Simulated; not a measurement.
# BaNb: from a guess to a relaxed structure, part 4 of 4

Where does this trial cell of BaNb go when cell and atoms are let free?

DFT PBE, scalar-relativistic, plane waves, PAW.

## (6) Changed: dispersion d3bjatm

Input file input.yaml:

```yaml
crystal:
  lattice:
    - [0.0, 3.4676211518, 3.4676211518]
    - [3.4676211518, 0.0, 3.4676211518]
    - [3.4676211518, 3.4676211518, 0.0]
  atoms:
    - { symbol: Ba, position: [0.5, 0.5, 0.5], spin: 0.2 }
    - { symbol: Nb, position: [0.0, 0.0, 0.0], spin: 2.28 }
basis:
  ecutwfc: 420
kpoints:
  mp_grid: { grid: [16, 16, 16] }
hamiltonian:
  xc: pbe
  dispersion: d3bjatm
scf:
  occupations: { method: gaussian, width: 0.1 }
output:
  forces: true
  eigenvalues: true
  stress: true
magnetization:
  spin_polarized: true
```

On the command line:

```console
$ dft run input.yaml --threads 1 --pin off --max-ram 2560MiB --backend cpu --events-out ev --progress --plain --runs-dir out
```

Log:

```text
Warning: RAYON_NUM_THREADS=1 ignored (pool sized by the plan → 1); use --threads N
Engine: dft, x86_64-unknown-linux-gnu
Pseudopotentials: kind: paw
Pseudopotential: Ba, paw, valence charge 10, recommended cutoff 420 eV (normal), Ba.paw
Pseudopotential: Nb, paw, valence charge 13, recommended cutoff 420 eV (normal), Nb.paw
Functional definition: PBE
  parameter kappa = 0.804
  parameter beta = 0.06672455060314922
  exchange = pbe_x(kappa = kappa, mu = beta*pi^2/3)
  correlation = pbe_c(beta = beta)
Crystal: 2 atoms, lattice volume = 83.392 Å³
Basis set: ecut = 420 eV, 1639 PW (Γ), exchange–correlation on 72×72×72 points (8 copies of the dense FFT grid, shifted against one another)
Bands: 17, of which v1, the nominal top of the filled ones, is band 12 counted from 1 (11 counted from 0)
Symmetry: 48 space group operations
Space group: Fm-3m (ITA 225), of the structure as read, at distance tolerance 4.4e-5 Å
Magnetic group: BNS 225.116 (UNI 1618), of the structure as read, at distance tolerance 4.4e-5 Å
k-points: 145 of 4096
Non-local potential: Ba, projectors of the file, l = 0: 3, l = 1: 2, l = 2: 2, l = 3: 2
Non-local potential: Nb, projectors of the file, l = 0: 3, l = 1: 2, l = 2: 2, l = 3: 1
PAW form: soft (Blöchl's): semilocal exchange-correlation on the pseudo side does not see the compensation charge
PAW one-centre angular grid: Ba, 194 points (default); XC on 64 Gauss nodes
PAW one-centre angular grid: Nb, 590 points (default); XC on 64 Gauss nodes
Initial density: superposition of atomic densities (chi_scale 0.1, normalization cell)
Starting moments: Σ|m| = 2.48 μB on 2 of 2 sites
Initial wavefunctions: pseudopotential atomic-orbital guess
Functional: x = pbe(κ = 0.804, μ = 0.2195149727645171), c = pbe(β = 0.06672455060314922)
SCF iter   1: F=—  HF=-10498.314165 eV  |F-HF|=—  |Δ(HF+E_count)|=         —  Δρ=1.92e-2 (↑1.92e-2 ↓1.66e-2)  dr2=2.24e0  dr2_m=3.61e-2  M=2.848 μB ∫|m|=2.850 μB  β_m=0.30  ethr=3.10e-3  ⟨swp⟩=7.0  Hψ=31192  notcnv=0
Mixer restart at iter 1: flushing history
preconditioner: auto → Kerker (q_TF=auto, 2.201 Å⁻¹)  [metal: Δε(μ)=0.004 eV  Ē_g=8.160 eV  σ=0.100 eV  W_gap=0.02  n_scr=14 (ndim 8)  ℏωp=14.7 eV  f_vac=0.000  D(μ)=4.18/eV (n_scr^D=50)]
spin=Collinear: Kerker preconditioning applied to the charge; magnetization (m = ρ↑ − ρ↓) channel mixes plain (no charge-response kernel on spin).
SCF iter   2: F=—  HF=-10498.392426 eV  |F-HF|=—  |Δ(HF+E_count)|=   7.83e-2  Δρ=1.35e-2 (↑1.05e-2 ↓1.35e-2)  dr2=8.43e-1  dr2_m=3.18e-2  M=2.975 μB ∫|m|=2.980 μB  β_m=0.53  ethr=3.10e-3  ⟨swp⟩=2.3  Hψ=8952  notcnv=0  defer=225
SCF iter   3: F=—  HF=-10498.324308 eV  |F-HF|=—  |Δ(HF+E_count)|=   6.81e-2  Δρ=8.34e-3 (↑8.34e-3 ↓5.61e-3)  dr2=2.18e-2  dr2_m=3.19e-2  M=3.326 μB ∫|m|=3.336 μB  β_m=0.76  ethr=3.10e-3  ⟨swp⟩=3.1  Hψ=8435  notcnv=0  defer=225
SCF iter   4: F=—  HF=-10498.392457 eV  |F-HF|=—  |Δ(HF+E_count)|=   6.81e-2  Δρ=3.27e-3 (↑3.27e-3 ↓2.14e-3)  dr2=5.07e-3  dr2_m=5.34e-3  M=3.654 μB ∫|m|=3.660 μB  β_m=0.88  ethr=9.47e-5  ⟨swp⟩=2.4  Hψ=10954  notcnv=0  defer=230
SCF iter   5: F=—  HF=-10498.401803 eV  |F-HF|=—  |Δ(HF+E_count)|=   9.35e-3  Δρ=1.83e-3 (↑1.83e-3 ↓1.06e-3)  dr2=2.72e-3  dr2_m=1.48e-3  M=3.883 μB ∫|m|=3.887 μB  β_m=0.94  ethr=2.21e-5  ⟨swp⟩=2.4  Hψ=9564  notcnv=0  defer=267
SCF iter   6: F=—  HF=-10498.405392 eV  |F-HF|=—  |Δ(HF+E_count)|=   3.59e-3  Δρ=3.08e-4 (↑3.08e-4 ↓2.29e-4)  dr2=5.24e-5  dr2_m=4.25e-5  M=4.071 μB ∫|m|=4.073 μB  β_m=0.97  ethr=1.18e-5  ⟨swp⟩=2.1  Hψ=9014  notcnv=0  defer=267
SCF iter   7: F=—  HF=-10498.405801 eV  |F-HF|=—  |Δ(HF+E_count)|=   4.09e-4  Δρ=2.34e-4 (↑2.34e-4 ↓1.50e-4)  dr2=5.35e-5  dr2_m=2.47e-5  M=4.113 μB ∫|m|=4.114 μB  β_m=0.99  ethr=2.28e-7  ⟨swp⟩=2.1  Hψ=8442  notcnv=0  defer=267
SCF iter   8: F=—  HF=-10498.405852 eV  |F-HF|=—  |Δ(HF+E_count)|=   5.08e-5  Δρ=1.18e-4 (↑1.18e-4 ↓8.29e-5)  dr2=5.12e-6  dr2_m=7.38e-6  M=4.153 μB ∫|m|=4.153 μB  β_m=0.99  ethr=2.28e-7  ⟨swp⟩=2.6  Hψ=8616  notcnv=0  defer=267
SCF iter   9: F=—  HF=-10498.405873 eV  |F-HF|=—  |Δ(HF+E_count)|=   2.10e-5  Δρ=2.16e-5 (↑2.16e-5 ↓1.22e-5)  dr2=6.53e-7  dr2_m=1.43e-7  M=4.141 μB ∫|m|=4.141 μB  β_m=1.00  ethr=2.23e-8  ⟨swp⟩=2.3  Hψ=8485  notcnv=0  defer=267
SCF iter  10: F=—  HF=-10498.405874 eV  |F-HF|=—  |Δ(HF+E_count)|=   5.65e-7  Δρ=1.13e-5 (↑1.13e-5 ↓6.10e-6)  dr2=1.09e-7  dr2_m=5.32e-8  M=4.140 μB ∫|m|=4.140 μB  β_m=1.00  ethr=2.84e-9  ⟨swp⟩=2.2  Hψ=7288  notcnv=0  defer=267
SCF iter  11: F=—  HF=-10498.405874 eV  |F-HF|=—  |Δ(HF+E_count)|=   6.88e-8  Δρ=1.86e-6 (↑1.86e-6 ↓6.03e-7)  dr2=4.00e-9  dr2_m=9.08e-10  M=4.139 μB ∫|m|=4.139 μB  β_m=1.00  ethr=4.74e-10  ⟨swp⟩=2.0  Hψ=8376  notcnv=0  defer=267
SCF iter  12: F=-10498.405874 eV  HF=-10498.405874 eV  |F-HF|=2.18e-11  |Δ(HF+E_count)|=   2.62e-9  Δρ=3.96e-7 (↑3.96e-7 ↓2.49e-7)  dr2=2.23e-10  dr2_m=6.46e-11  M=4.139 μB ∫|m|=4.139 μB  ethr=1.74e-11  ⟨swp⟩=4.9  Hψ=19263  notcnv=0
SCF 1 converged in 12 iterations: F = -10498.405874 eV  dr2 = 2.23e-10
the search or the solves at the SCF's close seem to have found levels that the self-consistency loop had missed (the run counts 1). By its estimate they hold under 1e-12 electrons; where the run keeps them, the occupations were computed again with them
SCF converged after 12 iterations
Magnetization: 4.1392 μB (13.5696 up, 9.4304 down)
Absolute magnetization: 4.1396 μB (∫|ρ↑−ρ↓|, with the PAW one-centre terms)
Spin contamination: 0.0437 ħ² per cell (⟨S²⟩ above its minimum at these occupations)
Per-site moments (μB) at R_I (Å): [(0.24707834212055907, 1.4303937251175), (2.9633742769163844, 1.4303937251175)]
Free energy (F): -10498.405874 eV
Harris-Foulkes:  -10498.405874 eV  (|F-HF|=2.18e-11)
Internal energy: -10498.380218 eV  (E = F + TS)
E sigma→0 (E₀):  -10498.393046 eV
Entropy (-TS):   -0.025656 eV (-12.828 meV/atom)
Fermi energy:    7.613803 eV
--- Per-component energies (eV) ---
  E_band       = -255.352292
  E_kinetic    = 560.780179
  E_local      = -1542.205027  (includes V_loc(G=0)·N_el)
  E_nonlocal   = 183.058934
  E_hartree    = 516.256288
  E_xc         = -340.035476
  E_vxc        = -343.939828  (∫ρ·V_xc dr)
  E_paw        = -8301.127723  (= ΣΔE_a)
  E_vpaw       = -145.559484  (= ΣTr[D̂ρ^β])
  E_aug_tail   = 0.000006  (compensation charges beyond the density's cutoff)
  E_ewald      = -1574.519174
  E_disp       = -0.588225  (pairwise vdW)
  E_smearing   = -0.025656  (= −TS)
  E_closure    = -0.000000  (closes the sum)
  Σ components = -10498.405874   (vs F -10498.405874, Δ=0.00e0)
--- Forces (eV/Å), atoms counted from 1 ---
  atom   1  Ba     0.00000000     0.00000000    -0.00000000
  atom   2  Nb    -0.00000000     0.00000000     0.00000000
  max |Σ_I F_I| component: 8.87e-30 eV/Å
--- Stress (GPa, compression-positive) ---
       -1.147751      -0.000000      -0.000000
       -0.000000      -1.147751       0.000000
       -0.000000      -0.000000      -1.147751
  P = ⅓ Tr σ = -1.1478 GPa (-11.478 kbar)
--- Band table (eV; the first three rows and the last of 290) ---
  k-point 0 ↑: bands = ["-47.6179", "-23.8397", "-23.8397", "-23.8397", "-20.0474", "-5.2496", "-5.2496", "-5.2496", "3.9983", "6.2615", "6.2615", "6.5259", "6.5259", "6.5259", "11.9589", "11.9589", "11.9589"]
  k-point 1 ↑: bands = ["-47.6179", "-23.8400", "-23.8397", "-23.8397", "-20.0466", "-5.2607", "-5.2523", "-5.2523", "4.0569", "6.2906", "6.2906", "6.5257", "6.5514", "6.5514", "11.6583", "11.8653", "11.8653"]
  k-point 2 ↑: bands = ["-47.6179", "-23.8409", "-23.8398", "-23.8398", "-20.0441", "-5.2920", "-5.2599", "-5.2599", "4.2291", "6.3768", "6.3768", "6.5274", "6.6261", "6.6261", "11.1048", "11.5151", "11.5151"]
  k-point 144 ↓: bands = ["-46.0319", "-22.0214", "-22.0203", "-22.0203", "-19.9121", "-5.2374", "-5.2374", "-5.2062", "7.7222", "7.7528", "7.7528", "8.6545", "9.6490", "9.8088", "9.9499", "10.8250", "10.8250"]
```

Wall time 17 s (1 thread of Intel Xeon 6975P-C (Granite Rapids), shared host); peak memory 0.71 GiB.

| run | ending | energy change | pressure (GPa) | gap (eV) | abs. moment (μB) | force (eV/Å) | cycles | time |
| --- | --- | --- | --- | --- | --- | --- | --- | --- |
| step 5 | converged | 0 | 0.0 | 0.00 | 4.14 | 0.00 | - | 84 s |
| variant | converged | -294.1 meV/atom (offset of the dispersion model) | -1.1 | 0.00 | 4.14 | 0.00 | 12 | 17 s |

Changing the dispersion term moves the energy by -294.1 meV/atom, and the pressure goes from 0.0 to -1.1 GPa. The dispersion term adds attraction between atoms and pulls the pressure down.

## (7) Second relaxation, mesh chosen anew

Input file input.yaml:

```yaml
crystal:
  lattice:
    - [0.0, 3.4676211518, 3.4676211518]
    - [3.4676211518, 0.0, 3.4676211518]
    - [3.4676211518, 3.4676211518, 0.0]
  atoms:
    - { symbol: Ba, position: [0.5, 0.5, 0.5], spin: 0.27 }
    - { symbol: Nb, position: [0.0, 0.0, 0.0], spin: 3.26 }
basis:
  ecutwfc: 420
kpoints:
  mp_grid: { grid: [14, 14, 14] }
hamiltonian:
  xc: pbe
scf:
  occupations: { method: gaussian, width: 0.1 }
output:
  forces: true
  stress: true
  eigenvalues: true
  populations: true
  write_density: true
  write_potential: true
  elf: true
  volumetric_format: npy
magnetization:
  spin_polarized: true
relax:
  adjacent_minimum: "off"
  f_tol: 0.01
  max_steps: 80
  cell: { stress_tol: 0.05 }
```

On the command line:

```console
$ dft run input.yaml --threads 1 --pin off --max-ram 2560MiB --backend cpu --events-out ev --progress --plain --runs-dir out
```

Log, cut to the lines that bear on the results:

```text
Warning: RAYON_NUM_THREADS=1 ignored (pool sized by the plan → 1); use --threads N
[...]
[... 4 set-up lines as earlier in the session ...]
[...]
Crystal: 2 atoms, lattice volume = 83.392 Å³
[...]
  cell:  # Å, volume = 83.3921 Å³
    - [0.0, 3.4676211518, 3.4676211518]
    - [3.4676211518, 0.0, 3.4676211518]
    - [3.4676211518, 3.4676211518, 0.0]
  atoms:
    - { symbol: Ba, position: [0.49999999999999994, 0.49999999999999994, 0.49999999999999994] }
    - { symbol: Nb, position: [0.0, 0.0, 0.0] }
--- Löwdin populations: 2 sites ---
  site symbol       q [e]    m [muB]
     0     Ba      8.7434     0.0130
     1     Nb     13.7310     3.9386
  spilling = 0.022855 (of n_electrons = 23.000000)
```

Wall time 21 s (1 thread of Intel Xeon 6975P-C (Granite Rapids), shared host); peak memory 0.67 GiB.

Step by step:

| step | energy from step 1 (eV/cell) | largest force component (eV/Å) | pressure (GPa) | volume (Å³) |
| --- | --- | --- | --- | --- |
| 1 | 0.0000 | 0.0000 | -0.01 | 83.39 |
| 2 | 0.0000 | 0.0000 | -0.01 | 83.39 |

Step 1 is the start. Step 2 repeats the geometry before it on a plane-wave basis chosen anew for that cell, so its energy need not be comparable with the rows above.

Lengths and angles in the start's conventional setting:

|  | before | after | change |
| --- | --- | --- | --- |
| a (Å) | 6.935 | 6.935 | 0.0 % |
| b (Å) | 6.935 | 6.935 | 0.0 % |
| c (Å) | 6.935 | 6.935 | 0.0 % |
| volume (Å³/atom) | 41.70 | 41.70 | 0.0 % |
| shortest distance (Å) | 3.468 | 3.468 | 0.0 % |
| space group (0.01 Å) | Fm-3m | Fm-3m | same |

Forces and stress were held to the start's 48 operations: a distortion of lower symmetry was not tested.

Per atom:

| atom | moment in the atom's sphere (μB) | Löwdin electrons |
| --- | --- | --- |
| Ba1 | 0.25 | 8.74 |
| Nb2 | 2.96 | 13.73 |

The Löwdin counts miss 0.53 of the 23 electrons, which the atomic orbitals do not span, so they are no charges.

Axes a, b and c in the maps are those of this run's conventional cell (a, b, c = 6.935, 6.935, 6.935 Å).

Density in a lattice plane of the grid's cell (edges 6.94 and 6.94 Å, at 0.000 of the third edge), which holds Ba and Nb.

Values in e/Å³, 12 rows by 12 columns:
```
3.76 1.48 0.20 0.09 0.26 1.22 1.34 1.22 0.26 0.09 0.20 1.48
0.33 0.20 0.09 0.06 0.08 0.26 0.46 0.26 0.08 0.06 0.09 0.20
0.12 0.09 0.06 0.05 0.06 0.09 0.12 0.09 0.06 0.05 0.06 0.09
0.46 0.26 0.08 0.06 0.09 0.20 0.33 0.20 0.09 0.06 0.08 0.26
1.34 1.22 0.26 0.09 0.20 1.48 3.76 1.48 0.20 0.09 0.26 1.22
0.19 1.34 0.46 0.12 0.33 3.76 4.34 3.76 0.33 0.12 0.46 1.34
1.34 1.22 0.26 0.09 0.20 1.48 3.76 1.48 0.20 0.09 0.26 1.22
0.46 0.26 0.08 0.06 0.09 0.20 0.33 0.20 0.09 0.06 0.08 0.26
0.12 0.09 0.06 0.05 0.06 0.09 0.12 0.09 0.06 0.05 0.06 0.09
0.33 0.20 0.09 0.06 0.08 0.26 0.46 0.26 0.08 0.06 0.09 0.20
3.76 1.48 0.20 0.09 0.26 1.22 1.34 1.22 0.26 0.09 0.20 1.48
4.34 3.76 0.33 0.12 0.46 1.34 0.19 1.34 0.46 0.12 0.33 3.76
```
Columns run along the first of these edges and rows up along the second, over one cell in 12 and 12 even steps from the bottom left corner. Atoms in the plane (fractional): Ba at (0.00, 0.50), Ba at (0.50, 0.00), Nb at (0.00, 0.00), Nb at (0.50, 0.50).

ELF in the same plane.

Ten even steps from ' ' (0.04) to '@' (0.86):
```
**%%%%**--::..::##@@@@==..==@@@@##::..::--**%%%%
%%%%**--::::....==%%@@@@@@@@@@%%==....::::--**%%
++==--::----::  ..==##%%@@%%##==..  ::----::--==
----::------::..  ..::------....  ..::------::--
........::::::::::..............::::::::::......
----::..  ..::------::------::------::..  ....--
@@%%##==..  ::----::--==++==--::----::  ..==##%%
@@@@@@%%==....::::--**%%%%%%**--::::....==%%@@@@
..==@@@@##::..::--**%%%%**%%%%**--::..::##@@@@==
    ##@@%%::..----##@@++  ++@@##----..::%%@@##  
..==@@@@##::..::--**%%%%**%%%%**--::..::##@@@@==
@@@@@@%%==....::::--**%%%%%%**--::::....==%%@@@@
@@%%##==..  ::----::--==++==--::----::  ..==##%%
----....  ..::------::------::------::..  ..::--
........::::::::::..............::::::::::......
----::------::..  ....------::..  ..::------::--
++==--::----::  ..==##%%@@%%##==..  ::----::--==
%%%%**--::::....==%%@@@@@@@@@@%%==....::::--**%%
**%%%%**--::..::##@@@@==..==@@@@##::..::--**%%%%
  ++@@##----..::%%@@##      ##@@%%::..----##@@++
```
Columns run along the first of these edges and rows up along the second, over one cell in 24 and 20 even steps from the bottom left corner. Atoms in the plane (fractional): Ba at (0.00, 0.50), Ba at (0.50, 0.00), Nb at (0.00, 0.00), Nb at (0.50, 0.50).

Both are smooth fields of the valence electrons: close to the nuclei they are not physical.

Spin density (up less down) in a lattice plane of the grid's cell (edges 6.94 and 6.94 Å, at 0.000 of the third edge), which holds Ba and Nb.

Ten even steps from '0' (0.00 e/Å³) to '9' (0.59 e/Å³):
```
887521000000000000012578
974210000000000000001247
432100000000000000000123
111000000000000000000011
000000000000000000000000
000000000011111000000000
000000000123432100000000
000000001247974210000000
000000012578887521000000
000000013798989731000000
000000012578887521000000
000000001247974210000000
000000000123432100000000
000000000011111000000000
000000000000000000000000
111000000000000000000011
432100000000000000000123
974210000000000000001247
887521000000000000012578
989731000000000000013798
```
Columns run along the first of these edges and rows up along the second, over one cell in 24 and 20 even steps from the bottom left corner. Atoms in the plane (fractional): Ba at (0.00, 0.50), Ba at (0.50, 0.00), Nb at (0.00, 0.00), Nb at (0.50, 0.50).

## (8) Summary of results

What follows sums up all 4 parts. Changes of volume or cell count from the first structure of part 1.

| quantity | value |
| --- | --- |
| symmetry at the end (tolerance 0.05 Å) | space group Fm-3m (No. 225) |
| conventional cell | a = 6.935 Å, b = 6.935 Å, c = 6.935 Å, α = 90.00°, β = 90.00°, γ = 90.00° |
| volume | 41.70 Å³/atom |
| energy over the elements | +2.01 eV/atom |
| gap on the mesh | none (metal) |
| total moment | 4.14 μB/cell |

What this shows: The space group Fm-3m (No. 225) is kept, and the volume per atom grows by 91.4 % from the first guess. The formation energy is positive, so the separate elements lie lower. No finished test with a distortion of lower symmetry is shown, so the end may be a saddle point. Other magnetic orders were not searched.
